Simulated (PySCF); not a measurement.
# C5HClF4: runs on many settings

Which settings matter for C5HClF4 (`FC1=C(C(F)(F)F)C/1=C/Cl`), and how do bad ones show?

Programs: PySCF 2.14.0, with density-fitted response routines of our own. Each step states its level of theory. These are calculated values for one molecule in the gas phase, unless marked as measured. Atoms count from 0, in the outputs and in this text.

### 1 The starting structure

11 atoms, charge 0, multiplicity 1; geometry from: GFN2-xTB.

Bonds of the start (Å): F0–C1 1.29, C1–C2 1.32, C2–C3 1.48, C3–F4 1.34, C3–F5 1.34, C3–F6 1.34, C2–C7 1.49, C7–C8 1.31, C8–Cl9 1.73, C7–C1 1.44, C8–H10 1.08.

### 2 NMR shieldings: PBE0/pcSseg-1

The job: settings as JSON, then the geometry in Å.

```
{"job": {"kind": "nmr", "xc": "PBE0", "basis": "pcSseg-1"}, "charge": 0, "multiplicity": 1}
F      0.370188     2.644877    -0.016332
C      0.286490     1.353561    -0.000900
C     -0.501230     0.292002    -0.041715
C     -1.842055    -0.317491    -0.132557
F     -1.973769    -1.073400    -1.232914
F     -2.099338    -1.114544     0.914440
F     -2.810932     0.604085    -0.172622
C      0.967305     0.086704     0.069785
C      2.020330    -0.686031     0.156595
Cl     3.615189    -0.025896     0.260663
H      1.973248    -1.761196     0.169594
```

With the program's defaults for keys left out, this is: GIAO PBE0/pcSseg-1 NMR shielding, non-relativistic, gas phase.

On the command line:

```console
> OMP_NUM_THREADS=1 python probes_run.py task.json out
```

One launch serves the whole session: the jobs run in the order shown.

Output:

```text
coarse grid: 12024 points
cycle   1  E = -1049.5008353514  dE =  2.080e+00  |g| = 9.765e-01  |ddm| = 3.457e+00
cycle   2  E = -1049.3076302294  dE =  1.932e-01  |g| = 1.500e+00  |ddm| = 1.685e+00
cycle   3  E = -1049.6663870699  dE = -3.588e-01  |g| = 1.553e-01  |ddm| = 1.015e+00
cycle   4  E = -1049.6697421798  dE = -3.355e-03  |g| = 9.251e-02  |ddm| = 2.054e-01
cycle   5  E = -1049.6717038310  dE = -1.962e-03  |g| = 1.768e-02  |ddm| = 9.578e-02
cycle   6  E = -1049.6717648477  dE = -6.102e-05  |g| = 3.683e-03  |ddm| = 2.045e-02
cycle   7  E = -1049.6717666114  dE = -1.764e-06  |g| = 2.044e-03  |ddm| = 4.494e-03
final grid: 119576 points
cycle   8  E = -1049.7552920270  dE = -4.532e-05  |g| = 6.821e-03  |ddm| = 3.230e-02
cycle   9  E = -1049.7552840721  dE =  7.955e-06  |g| = 9.460e-03  |ddm| = 1.404e-02
cycle  10  E = -1049.7553011408  dE = -1.707e-05  |g| = 1.147e-03  |ddm| = 8.455e-03
cycle  11  E = -1049.7553013366  dE = -1.957e-07  |g| = 4.335e-04  |ddm| = 1.216e-03
cycle  12  E = -1049.7553013736  dE = -3.700e-08  |g| = 1.188e-04  |ddm| = 4.551e-04
cycle  13  E = -1049.7553013763  dE = -2.727e-09  |g| = 4.703e-05  |ddm| = 1.344e-04
cycle  14  E = -1049.7553013768  dE = -4.509e-10  |g| = 1.192e-05  |ddm| = 4.546e-05
converged SCF energy = -1049.7553013768

GIAO shielding tensors (ppm)
atom      isotropic    diamagn.    paramagn.     s11        s22        s33       span
  0 F      277.633     467.744    -190.111     91.897    247.995    493.006    401.108
  1 C       27.120     252.056    -224.936    -57.853     53.343     85.870    143.722
  2 C       81.608     256.257    -174.649     -3.543     97.276    151.091    154.634
  3 C       60.695     238.314    -177.618     48.443     61.405     72.239     23.796
  4 F      239.505     472.232    -232.727    157.371    228.554    332.591    175.220
  5 F      240.733     472.366    -231.633    158.427    230.461    333.310    174.883
  6 F      246.579     471.054    -224.475    174.811    225.423    339.504    164.692
  7 C       65.023     256.518    -191.494    -37.246     69.377    162.938    200.184
  8 C       96.537     248.440    -151.902     44.922    107.179    137.511     92.588
  9 Cl     806.140    1144.824    -338.684    675.780    732.785   1009.855    334.075
 10 H       26.365      28.986      -2.620     20.534     27.612     30.950     10.416
```

Wall time 43 s (1 thread of Intel Xeon Platinum 8259CL at 2.50GHz, shared host); peak memory 0.76 GiB.

The references, computed at this level on geometries of the same kind, shield at (ppm): ¹H TMS 31.72, ¹³C TMS 186.9, ¹⁹F CFCl3 170.9, ³⁵Cl HCl 950. Their shielding less the atom's gives the shift. The references are single molecules in the gas phase, so shifts against H2O, NH3, PH3, H3PO4 or CFCl3 are not on the usual liquid scales and can be off by tens of ppm. Atoms listed in one row are averaged.

| atoms | environment | σ (ppm) | δ (ppm) | δ scaled to CDCl3 |
| --- | --- | --- | --- | --- |
| C1 | fully substituted alkene carbon bonded to F | 27.1 | 159.8 | 154.1 |
| C3 | CF3 carbon | 60.7 | 126.2 | 121.3 |
| C7 | fully substituted alkene carbon | 65.0 | 121.9 | 117.1 |
| C2 | fully substituted alkene carbon | 81.6 | 105.3 | 100.9 |
| C8 | alkene CH bonded to Cl | 96.5 | 90.4 | 86.3 |
| H10 | hydrogen on an alkene CH bonded to Cl | 26.37 | 5.35 | 5.15 |
| F4, F5, F6 | fluorine of a CF3 group | 242.3 | -71.3 | – |
| F0 | vinylic fluorine | 277.6 | -106.7 | – |
| Cl9 | chlorine bonded to C | 806 | 144 | – |

The scaled column applies a straight-line fit of computed shieldings to shifts measured in CDCl3, with any fitted terms for Cl, Br or S neighbours; 19F shifts take a fit of their own (root-mean-square error 0.16 ppm for H, 1.9 ppm for C).

The run also stored atomic charges by several schemes (e):

| atoms | Mulliken | IAO | Hirshfeld | ESP fit |
| --- | --- | --- | --- | --- |
| F0 | -0.17 | -0.18 | -0.01 | -0.09 |
| C1 | 0.38 | 0.37 | 0.14 | 0.34 |
| C2 | -0.26 | -0.09 | -0.03 | -0.23 |
| C3 | 0.88 | 0.81 | 0.27 | 0.62 |
| F4, F5, F6 | -0.26 | -0.27 | -0.09 | -0.18 |
| C7 | 0.09 | 0.01 | -0.02 | 0.14 |
| C8 | -0.21 | -0.27 | -0.08 | -0.47 |
| Cl9 | -0.09 | -0.03 | -0.05 | -0.04 |

Mayer bond orders: F0–C1 1.11, C1–C2 1.61, C2–C3 1.00, C3–F4 1.00, C3–F5 1.00, C3–F6 0.99, C2–C7 0.70, C7–C8 1.73, C8–Cl9 1.06, C7–C1 0.98.

Ring of atoms C1, C2, C7: NICS(0) -28.1, NICS(1) -5.9, NICS(1)zz -5.6 ppm (means of both faces).

The fields below are evaluated on a grid from the run's orbitals.

Frontier orbitals at PBE0/pcSseg-1, with the share of their density that lies nearest to each atom:

| orbital | energy (eV) | lies on |
| --- | --- | --- |
| HOMO | -6.88 | C8 29 %; Cl9 26 %; C7 19 % |
| LUMO | -1.62 | C1, C2 about 33 % each; F0 7 %; C3 6 % |

ELF in a plane through or near 9 of the atoms.

Ten even steps from ' ' (0.00) to '@' (1.00):
```
                                                        
                                                        
                                                        
                      ::--==--..                        
                    --##%%%%%%++..                      
                    ::**%%--##--                        
        ..--==::      ::++**==..      ::..              
      ..==##%%##::  ==%%++%%####::  --%%##==..          
      --##%%@@%%--  ++@@%%==%%##==  ==######--          
    ..++##::--++++--**::::**--==%%**++++##%%==..        
    ::##%%::::**%%..%%++==@@**##@@..========::          
    ::**%%%%##++++----==--====::::----..                
    ..++####--..##@@%%--          ....                  
        ::..  ..@@@@@@##                                
                %%@@@@**                                
                  --::                                  
                                                        
                                                        
                                                        
                                                        
```
The map spans 12.4 Å across and 10.5 Å up, centred on the molecule. Atoms in the plane (x, y in Å): F0 (-0.3, 2.6), C1 (-0.3, 1.4), C2 (0.5, 0.3), C3 (1.8, -0.3), F6 (2.8, 0.6), C7 (-1.0, 0.1), C8 (-2.0, -0.7), Cl9 (-3.6, 0.0), H10 (-2.0, -1.7).

log10 of the density (e/Å³) in the same plane.

Ten even steps from ' ' (-4.0) to '@' (2.2):
```
                                                        
                                                        
                    ..::------::                        
                  ..--====++==--::                      
                  ::==++####**==--..                    
        ..........--==++##@@**++--::........            
    ..::------------==++**##**++==----====--::..        
  ..::--==++++========****%%****++==++****++==::        
  ..--==++****++++==++******##**++++++####**==--..      
  ::--++**##%%****++**####**%%%%******####**==--..      
..::--++**##%%****######**********####**++++==::        
  ::--==++********@@****++++++++++****++==--::..        
  ..::--==++++++******++====--====++++++==--..          
    ..::------==++**++==--::::----======--::            
        ....::--======--::......::----::::              
              ..::::::::..                              
                                                        
                                                        
                                                        
                                                        
```
The map spans 12.4 Å across and 10.5 Å up, centred on the molecule. Atoms in the plane (x, y in Å): F0 (-0.3, 2.6), C1 (-0.3, 1.4), C2 (0.5, 0.3), C3 (1.8, -0.3), F6 (2.8, 0.6), C7 (-1.0, 0.1), C8 (-2.0, -0.7), Cl9 (-3.6, 0.0), H10 (-2.0, -1.7).

On the surface of density 0.002 e/bohr³ the electrostatic potential runs from -0.53 V near Cl9 to 1.41 V near C1.

### 3 Ultraviolet spectrum: PBE0/def2-SVPD

Settings changed since step 2:

```diff
@@ -1,2 +1,2 @@
-{"job": {"kind": "nmr", "xc": "PBE0", "basis": "pcSseg-1"}, "charge": 0, "multiplicity": 1}
+{"job": {"kind": "uv", "xc": "PBE0", "basis": "def2-SVPD", "nstates": 6, "ntriplets": 2}, "charge": 0, "multiplicity": 1}
 F      0.370188     2.644877    -0.016332
```

Method: TDDFT PBE0/def2-SVPD, vertical, gas phase, core orbitals frozen in the response.

Output:

```text
coarse grid: 12024 points
cycle   1  E = -1048.9952199012  dE =  2.011e+00  |g| = 9.195e-01  |ddm| = 6.298e+00
cycle   2  E = -1048.8200627655  dE =  1.752e-01  |g| = 1.393e+00  |ddm| = 2.696e+00
cycle   3  E = -1049.1510846119  dE = -3.310e-01  |g| = 1.519e-01  |ddm| = 1.609e+00
cycle   4  E = -1049.1547039963  dE = -3.619e-03  |g| = 8.152e-02  |ddm| = 3.735e-01
cycle   5  E = -1049.1562631677  dE = -1.559e-03  |g| = 1.873e-02  |ddm| = 1.363e-01
cycle   6  E = -1049.1563386353  dE = -7.547e-05  |g| = 3.508e-03  |ddm| = 3.062e-02
cycle   7  E = -1049.1563405227  dE = -1.887e-06  |g| = 1.899e-03  |ddm| = 7.072e-03
final grid: 119576 points
cycle   8  E = -1049.2809872991  dE = -3.044e-05  |g| = 6.613e-03  |ddm| = 9.174e-02
cycle   9  E = -1049.2809789737  dE =  8.325e-06  |g| = 9.444e-03  |ddm| = 2.418e-02
cycle  10  E = -1049.2809964755  dE = -1.750e-05  |g| = 9.294e-04  |ddm| = 1.336e-02
cycle  11  E = -1049.2809966426  dE = -1.671e-07  |g| = 3.231e-04  |ddm| = 2.403e-03
cycle  12  E = -1049.2809966646  dE = -2.209e-08  |g| = 9.326e-05  |ddm| = 8.198e-04
cycle  13  E = -1049.2809966664  dE = -1.785e-09  |g| = 3.918e-05  |ddm| = 1.865e-04
cycle  14  E = -1049.2809966667  dE = -3.201e-10  |g| = 9.645e-06  |ddm| = 6.064e-05
converged SCF energy = -1049.2809966667

Static polarisability (au): isotropic 77.526, principal 51.284 71.421 109.872

Singlet excitations
state   eV       nm        f      main configurations
  1   4.2169    294.0   0.06604   H->L 0.98
  2   5.3293    232.6   0.00029   H->L+1 0.90, H->L+2 0.08
  3   5.8906    210.5   0.00140   H->L+2 0.89, H->L+1 0.08
  4   6.3783    194.4   0.00000   H-1->L 0.99
  5   6.7663    183.2   0.00348   H->L+4 0.92
  6   6.9300    178.9   0.41598   H->L+3 0.91

Triplet excitations (Tamm-Dancoff, eV): 3.0758 4.7562
```

Run time: 57 s. Hardware: 1 thread of Intel Xeon Platinum 8259CL at 2.50GHz, shared host; peak memory 0.94 GiB.

Frontier orbitals and where they lie:

| orbital | eV | atoms |
| --- | --- | --- |
| HOMO−3 | -10.46 | C7 25 %, C1 16 %, C2 13 % |
| HOMO−2 | -10.12 | Cl9 59 %, C8 15 %, C2 8 % |
| HOMO−1 | -9.11 | Cl9 82 %, C8 11 % |
| HOMO | -6.93 | C8 29 %, Cl9 26 %, C7 20 % |
| LUMO | -1.72 | C2 31 %, C1 29 %, F0 8 % |
| LUMO+1 | -0.24 | C1 30 %, F0 14 %, Cl9 14 % |
| LUMO+2 | 0.41 | Cl9 40 %, C8 19 %, C2 10 % |

With each of the 6 states as a Gaussian band of 0.4 eV half-width at 1/e, the curve within the window shown has maxima at 294 nm (ε 2,700), 178 nm (ε 17,000) L/(mol cm). Beyond the last state computed it falls off for lack of states. The curve at chosen wavelengths:

nm, ε (L/mol/cm) and a bar:
```
      171       9634 #################
      178      16930 ##############################
      185      11686 #####################
      192       3865 #######
      198        960 ##
      205        166 
      212         68 
      219         46 
      226         30 
      233         20 
      239         21 
      246         50 
      253        160 
      260        426 #
      267        897 ##
      274       1523 ###
      280       2065 ####
      287       2525 ####
      294       2673 #####
      301       2498 ####
      308       2094 ####
      315       1598 ###
      321       1188 ##
      328        787 #
      335        489 #
      342        289
```

Leading natural transition orbitals of singlet state 6: the hole lies on Cl9 36 %; C8 21 %; C2, C7 about 14 % each; the particle on C7 33 %; C8 24 %; C1 13 %.

Leading natural transition orbitals of singlet state 1: the hole lies on C8 31 %; Cl9 26 %; C7 24 %; the particle on C1, C2 about 35 % each; F0 7 %; C3 6 %.

Further results of this job:

| property | computed |
| --- | --- |
| dipole moment (D) | 0.66 |
| polarisability (Å³) | 11.49 |
| HOMO–LUMO gap (eV) | 5.21 |
| −ε(HOMO) (eV) | 6.93 |

### 4 Excited states and response: r2SCAN/6-311G**

The job: settings as JSON, then the geometry in Å.

```
{"job": {"kind": "uv", "xc": "r2SCAN", "basis": "6-311G**", "nstates": 1, "ntriplets": 0, "tda": true, "scf": {"max_cycle": 61}}, "charge": 0, "multiplicity": 1}
F      0.699655     4.998818    -0.030867
C      0.541466     2.558230    -0.001701
C     -0.947325     0.551884    -0.078841
C     -3.481484    -0.600058    -0.250533
F     -3.730423    -2.028726    -2.330207
F     -3.967749    -2.106488     1.728292
F     -5.312661     1.141721    -0.326256
C      1.828206     0.163871     0.131894
C      3.818424    -1.296599     0.295965
Cl     6.832707    -0.048943     0.492653
H      3.729439    -3.328660     0.320533
```

Method: TDA r2SCAN/6-311G**, vertical, gas phase, core orbitals frozen in the response.

Output:

```text
final grid: 119576 points
cycle   1  E = -1046.6822441187  dE =  1.233e+00  |g| = 2.152e+00  |ddm| = 1.863e+00
cycle   2  E = -961.3746820478  dE =  8.531e+01  |g| = 9.759e+00  |ddm| = 9.119e+00
cycle   3  E = -1010.8418390392  dE = -4.947e+01  |g| = 8.309e+00  |ddm| = 7.458e+00
cycle   4  E = -1007.8201831432  dE =  3.022e+00  |g| = 6.845e+00  |ddm| = 4.176e+00
cycle   5  E = -1018.9695653336  dE = -1.115e+01  |g| = 5.736e+00  |ddm| = 4.877e+00
cycle   6  E = -1033.3529645541  dE = -1.438e+01  |g| = 5.384e+00  |ddm| = 3.774e+00
cycle   7  E = -1030.2316754706  dE =  3.121e+00  |g| = 6.393e+00  |ddm| = 4.151e+00
cycle   8  E = -1039.9715052493  dE = -9.740e+00  |g| = 4.199e+00  |ddm| = 3.236e+00
cycle   9  E = -1032.4049893302  dE =  7.567e+00  |g| = 5.829e+00  |ddm| = 3.972e+00
cycle  10  E = -982.6481535113  dE =  4.976e+01  |g| = 7.377e+00  |ddm| = 1.360e+01
[... 41 cycles left out ...]
cycle  52  E = -1030.3016858890  dE =  1.274e+01  |g| = 4.350e+00  |ddm| = 3.682e+00
cycle  53  E = -1042.4557690325  dE = -1.215e+01  |g| = 3.716e+00  |ddm| = 2.634e+00
cycle  54  E = -1037.4976960948  dE =  4.958e+00  |g| = 3.674e+00  |ddm| = 2.250e+00
cycle  55  E = -1033.6338678937  dE =  3.864e+00  |g| = 4.743e+00  |ddm| = 2.708e+00
cycle  56  E = -1025.5099905803  dE =  8.124e+00  |g| = 5.698e+00  |ddm| = 3.963e+00
cycle  57  E = -971.7870470910  dE =  5.372e+01  |g| = 6.805e+00  |ddm| = 4.734e+00
cycle  58  E = -1041.8500876214  dE = -7.006e+01  |g| = 3.899e+00  |ddm| = 5.008e+00
cycle  59  E = -1012.3665497301  dE =  2.948e+01  |g| = 6.093e+00  |ddm| = 4.597e+00
cycle  60  E = -994.4431024090  dE =  1.792e+01  |g| = 6.822e+00  |ddm| = 4.342e+00
cycle  61  E = -989.7928103629  dE =  4.650e+00  |g| = 7.226e+00  |ddm| = 3.664e+00
SCF not converged, last energy = -989.7928103629
```

Run time: 93 s. Hardware: 1 thread of Intel Xeon Platinum 8259CL at 2.50GHz, shared host; peak memory 0.68 GiB.

**What went wrong.** All coordinates were scaled by 1.89, as when Å and bohr are mixed up; on that geometry the gradient is still 7.2e+00 after 61 cycles. Cure: restore the coordinates. Numbers printed on the way are no properties of the molecule.

(Part 1 of 2 ends here.)
